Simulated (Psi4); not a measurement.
**C2H6Se (dimethyl selenide) at 3 levels**

We compute a comparison of 3 runs (BHLYP/cc-pVDZ, CAM-B3LYP/cc-pVDZ, wB97X/cc-pVDZ) of C2H6Se (dimethyl selenide). 

The calculation is run with Psi4 1.11.

1 further run of the same task is left out (set aside as unsound or not needed).

### 1 Starting point

C2H6Se: 9 atoms, total charge 0, spin state singlet. SMILES: `C[Se]C`. The C1–H5 distance was set to 1.634 Å, away from the relaxed value. At this shape a bond of the SMILES string is far longer than usual.

Bond lengths: C1–Se2 1.940 Å, Se2–C3 1.940 Å, C1–H4 1.090 Å, C1–H6 1.090 Å, C3–H7 1.090 Å, C3–H8 1.090 Å, C3–H9 1.089 Å. Angles: C1–Se2–C3 96.9°, Se2–C1–H4 110.4°, Se2–C1–H6 110.4°, Se2–C3–H7 110.4°, Se2–C3–H8 110.4°, Se2–C3–H9 107.0°, H4–C1–H6 110.4°, H7–C3–H8 110.4°, H7–C3–H9 109.3°, H8–C3–H9 109.3°. A long bond or contact: C1–H5 1.634 Å.

### 2 A single-point energy at BHLYP/cc-pVDZ (run 1)

File job.in:

```
memory 1.6 GB

molecule {
  0 1
  C
  Se 1 R2
  C 2 R3 1 A3
  H 1 R4 2 A4 3 D4
  H 1 R5 4 A5 2 D5
  H 1 R6 4 A6 5 D6
  H 3 R7 2 A7 1 D7
  H 3 R8 7 A8 2 D8
  H 3 R9 8 A9 7 D9

  R2 = 1.940203
  R3 = 1.940159
  A3 = 96.93506
  R4 = 1.0895
  A4 = 110.40612
  D4 = -61.09035
  R5 = 1.6342
  A5 = 109.27658
  D5 = 117.47606
  R6 = 1.089539
  A6 = 110.37027
  D6 = 120.19027
  R7 = 1.089632
  A7 = 110.40218
  D7 = -61.20521
  R8 = 1.089582
  A8 = 110.36135
  D8 = -122.33438
  R9 = 1.089436
  A9 = 109.27993
  D9 = 120.18387
  symmetry c1
  no_reorient
  no_com
}

set basis cc-pVDZ
set puream true
set e_convergence 1e-09
set d_convergence 1e-08
set scf_type pk
set dft_radial_points 99
set dft_spherical_points 590

e_tot, wfn = energy('bhhlyp', return_wfn=True)
oeprop(wfn, 'DIPOLE', 'QUADRUPOLE', 'MULLIKEN_CHARGES', title='BHHLYP')
print_variables()
```

Run with:

```console
psi4 -i job.in -o job.out -n 1
```

job.out:

```text
[...]
  Running in c1 symmetry.
[...]
  Nuclear repulsion =  184.855801917735221
[...]
  Multiplicity = 1
[...]
  Nalpha       = 26
  Nbeta        = 26
[...]
    Number of basis functions: 85
[...]
   @RKS iter   1: -2480.83855802051130   -2.86180e+00   1.06185e-02 DIIS/ADIIS
[...]
   @RKS iter  11: -2481.19209358560420   -3.18323e-12   3.67151e-09 DIIS
[...]
    Orbital Energies [Eh]
    ---------------------
    Doubly Occupied:
       1A   -456.568339     2A    -59.071799     3A    -52.954064
       4A    -52.953143     5A    -52.951146     6A    -10.653900
       7A    -10.616272     8A     -8.236972     9A     -6.103192
      10A     -6.099200    11A     -6.090239    12A     -2.315373
      13A     -2.314532    14A     -2.305875    15A     -2.302260
      16A     -2.300761    17A     -0.873702    18A     -0.788550
      19A     -0.672325    20A     -0.506137    21A     -0.494244
      22A     -0.480418    23A     -0.443077    24A     -0.370482
      25A     -0.352026    26A     -0.256833
[...]
  @RKS Final Energy: -2481.19209358560420
   => Energetics <=
    Nuclear Repulsion Energy =            184.8558019177352207
    One-Electron Energy =               -3817.7601502951638395
    Two-Electron Energy =                1202.8636049519523112
    DFT Exchange-Correlation Energy =     -51.1513501601280893
    Empirical Dispersion Energy =           0.0000000000000000
    VV10 Nonlocal Energy =                  0.0000000000000000
    Total Energy =                      -2481.1920935856041979
[...]
 Multipole Moments:
 ------------------------------------------------------------------------------------
     Multipole            Electronic (a.u.)      Nuclear  (a.u.)        Total (a.u.)
 ------------------------------------------------------------------------------------
 L = 1.  Multiply by 2.5417464519 to convert [e a0] to [Debye]
 Dipole X            :         -0.0005697            0.0003765           -0.0001932
 Dipole Y            :          6.7847577           -7.3811861           -0.5964285
 Dipole Z            :          6.8981592           -7.1521592           -0.2540000
 Magnitude           :                                                    0.6482615
 L = 2.  Multiply by 1.3450342976 to convert [e a0^2] to [Debye ang]
 Quadrupole XX       :        -37.0195285           11.4294889          -25.5900396
 Quadrupole XY       :         -0.0067836            0.0067886            0.0000050
[...]
  Mulliken Charges: (a.u.)
   Center  Symbol    Alpha    Beta     Spin     Total
       1     C     3.12349  3.12349  0.00000 -0.24699
       2    SE    16.98197 16.98197  0.00000  0.03607
       3     C     3.09719  3.09719  0.00000 -0.19438
       4     H     0.45941  0.45941  0.00000  0.08118
       5     H     0.47633  0.47633  0.00000  0.04735
       6     H     0.45939  0.45939  0.00000  0.08122
       7     H     0.46815  0.46815  0.00000  0.06371
       8     H     0.46816  0.46816  0.00000  0.06369
       9     H     0.46592  0.46592  0.00000  0.06816
   Total alpha = 26.00000, Total beta = 26.00000, Total charge = -0.00000
[...]
```

Wall time 24 s (1 thread of Intel Xeon Platinum 8488C (Sapphire Rapids), shared host); peak memory 1.1 GiB.

### 3 Energy and gradient at CAM-B3LYP/cc-pVDZ (run 2)

File calc.dat:

```
memory 1600 mb

molecule {
  0 1
  C
  Se 1 R2
  C 2 R3 1 A3
  H 1 R4 2 A4 3 D4
  H 1 R5 4 A5 2 D5
  H 1 R6 4 A6 5 D6
  H 3 R7 2 A7 1 D7
  H 3 R8 7 A8 2 D8
  H 3 R9 8 A9 7 D9

  R2 = 1.940203
  R3 = 1.940159
  A3 = 96.93506
  R4 = 1.0895
  A4 = 110.40612
  D4 = -61.09035
  R5 = 1.6342
  A5 = 109.27658
  D5 = 117.47606
  R6 = 1.089539
  A6 = 110.37027
  D6 = 120.19027
  R7 = 1.089632
  A7 = 110.40218
  D7 = -61.20521
  R8 = 1.089582
  A8 = 110.36135
  D8 = -122.33438
  R9 = 1.089436
  A9 = 109.27993
  D9 = 120.18387
  symmetry c1
}

set globals {
  puream               true
  e_convergence        1e-09
  d_convergence        1e-08
  scf_type             pk
  dft_radial_points    99
  dft_spherical_points 590
}

e_tot, wfn = gradient("cam-b3lyp/cc-pVDZ", return_wfn=True)
```

Run with:

```console
psi4 calc.dat calc.out -n 1
```

calc.out (excerpt; [...] marks lines left out):

```text
[...]
  Running in c1 symmetry.
[...]
  Nuclear repulsion =  184.855801917735249
[...]
  Multiplicity = 1
[...]
  Nalpha       = 26
  Nbeta        = 26
[...]
    Number of basis functions: 85
[...]
   @RKS iter   1: -2480.95675133375426   -2.70213e+00   1.10022e-02 ADIIS/DIIS
[...]
   @RKS iter  11: -2481.33302338480735   -4.54747e-12   4.79050e-09 DIIS
[...]
  @RKS Final Energy: -2481.33302338480735
   => Energetics <=
    Nuclear Repulsion Energy =            184.8558019177352492
    One-Electron Energy =               -3817.4069354130974716
    Two-Electron Energy =                1228.6217951305370661
    DFT Exchange-Correlation Energy =     -77.4036850199823192
    Empirical Dispersion Energy =           0.0000000000000000
    VV10 Nonlocal Energy =                  0.0000000000000000
    Total Energy =                      -2481.3330233848073476
[...]
 Multipole Moments:
 ------------------------------------------------------------------------------------
     Multipole            Electronic (a.u.)      Nuclear  (a.u.)        Total (a.u.)
 ------------------------------------------------------------------------------------
 L = 1.  Multiply by 2.5417464519 to convert [e a0] to [Debye]
 Dipole X            :         -0.0005504            0.0003765           -0.0001739
 Dipole Y            :          6.8165897           -7.3811861           -0.5645965
 Dipole Z            :          6.8987177           -7.1521592           -0.2534415
 Magnitude           :                                                    0.6188714
[...]
  -Total Gradient:
     Atom            X                  Y                   Z
    ------   -----------------  -----------------  -----------------
       1       -0.000046179424    -0.075855381264     0.015021206012
       2       -0.000023610238    -0.009451262571    -0.001499609951
       3        0.000052015962    -0.002351499141     0.003135580247
       4       -0.006526964544    -0.005001800265     0.005682892759
       5        0.000102399178     0.090711252231    -0.026250848807
       6        0.006485351074    -0.005029734433     0.005685475562
       7        0.004785873737     0.003128768334     0.002087729559
       8       -0.004816931213     0.003135241131     0.002100981803
       9       -0.000011943800     0.000707914362    -0.005962651830
[...]
```

It took 84 s on 1 thread of Intel Xeon Platinum 8488C (Sapphire Rapids), shared host; peak memory 1.1 GiB.

### 4 Energy and gradient at wB97X/cc-pVDZ (run 3)

File c2h6se.xyz:

```xyz
9
C2H6Se
C     -0.646897     0.327971    -0.716026
Se     1.084603     0.229271     0.153774
C      0.573203    -1.013229     1.553374
H     -0.945097    -0.654229    -1.081226
H     -0.489400     1.349300    -1.982000
H     -1.395497     0.720271    -0.028426
H     -0.210697    -0.582629     2.175774
H      0.239103    -1.955929     1.121074
H      1.459003    -1.190629     2.162274
```

File c2h6se_ase.py:

```python
import numpy as np
from ase.calculators.psi4 import Psi4
from ase.io import read

atoms = read('c2h6se.xyz')
calc = Psi4(atoms=atoms, method='wb97x', basis='cc-pVDZ', memory='1600MB', num_threads=1, charge=0, multiplicity=1, label='psi4-calc')
calc.psi4.set_options({'puream': True, 'e_convergence': 1e-09, 'd_convergence': 1e-08, 'scf_type': 'pk', 'dft_radial_points': 99, 'dft_spherical_points': 590})
atoms.calc = calc

forces = atoms.get_forces()
print(f'energy: {atoms.get_potential_energy():.6f} eV')
print('forces / eV A^-1')
print(np.round(forces, 5))
```

Run with:

```console
python c2h6se_ase.py
```

psi4-calc.dat (excerpt; [...] marks lines left out):

```text
[...]
  Running in c1 symmetry.
[...]
  Nuclear repulsion =  184.855823223406190
[...]
  Multiplicity = 1
[...]
  Nalpha       = 26
  Nbeta        = 26
[...]
    Number of basis functions: 85
[...]
   @RKS iter   1: -2480.95144095949945   -2.82783e+00   1.03680e-02 ADIIS/DIIS
[...]
   @RKS iter  11: -2481.27565099115645   -2.68301e-11   8.15377e-09 DIIS
[...]
  @RKS Final Energy: -2481.27565099115645
   => Energetics <=
    Nuclear Repulsion Energy =            184.8558232234061904
    One-Electron Energy =               -3817.3070487484974365
    Two-Electron Energy =                1228.8386521650847953
    DFT Exchange-Correlation Energy =     -77.6630776311498181
    Empirical Dispersion Energy =           0.0000000000000000
    VV10 Nonlocal Energy =                  0.0000000000000000
    Total Energy =                      -2481.2756509911564535
[...]
 Multipole Moments:
 ------------------------------------------------------------------------------------
     Multipole            Electronic (a.u.)      Nuclear  (a.u.)        Total (a.u.)
 ------------------------------------------------------------------------------------
 L = 1.  Multiply by 2.5417464519 to convert [e a0] to [Debye]
 Dipole X            :          8.6943840           -9.1438752           -0.4494911
 Dipole Y            :          3.9999931           -4.3526156           -0.3526225
 Dipole Z            :         -1.4876588            1.7548656            0.2672067
 Magnitude           :                                                    0.6307014
[...]
  -Total Gradient:
     Atom            X                  Y                   Z
    ------   -----------------  -----------------  -----------------
       1       -0.017995113076    -0.051406347597     0.059346277418
       2       -0.002196844128    -0.004307073748     0.004710285276
       3        0.001235779173    -0.004065126545     0.005735409355
       4        0.001825488636     0.002376618165     0.009857259063
       5        0.010613997335     0.061058584021    -0.075171368215
       6        0.005424487773    -0.008620964712     0.001449279458
       7        0.004486986736    -0.001922849790    -0.004273529007
       8        0.001907978532     0.005973799510     0.001787082573
       9       -0.005290177300     0.000919177749    -0.003441130488
[...]
```

On the terminal:

```text
energy: -67518.949572 eV
forces / eV A^-1
[[ 0.92535  2.64342 -3.05171]
 [ 0.11297  0.22148 -0.24221]
 [-0.06355  0.20904 -0.29493]
 [-0.09387 -0.12221 -0.50688]
 [-0.54579 -3.13976  3.86547]
 [-0.27894  0.44331 -0.07452]
 [-0.23073  0.09888  0.21975]
 [-0.09811 -0.30719 -0.0919 ]
 [ 0.27203 -0.04727  0.17695]]
```

Run time: 84 s. Hardware: 1 thread of Intel Xeon Platinum 8488C (Sapphire Rapids), shared host; peak memory 1.2 GiB.

### 5 All runs side by side

```
run              level      task   energy (Eh)  dipole moment (D)  HOMO energy (eV)  LUMO energy (eV)  wall time
  1      BHLYP/cc-pVDZ    energy  -2481.192094               1.65             -6.99              0.65       24 s
  2  CAM-B3LYP/cc-pVDZ  gradient  -2481.333023               1.57             -7.23              0.76       84 s
  3      wB97X/cc-pVDZ  gradient  -2481.275651               1.60             -8.27              1.83       84 s
```

### 6 What came out

| quantity | value |
| --- | --- |
| run 3: total energy | -2481.27565 Eh |
| run 3: dipole moment | 1.60 D |
| run 3: HOMO energy | -8.27 eV |
| run 3: LUMO energy | 1.83 eV |
| run 3: HOMO–LUMO gap | 10.10 eV |
| run 3: largest force on an atom | 5.010 eV/Å |

**Reading.** The dipole moment (its size) runs from 1.57 D (CAM-B3LYP/cc-pVDZ) to 1.65 D (BHLYP/cc-pVDZ). The HOMO–LUMO gap runs from 7.64 eV (BHLYP/cc-pVDZ) to 10.10 eV (wB97X/cc-pVDZ). Totals of different functionals can't be ranked against each other. All runs together took 3.2 min, the longest 84 s.
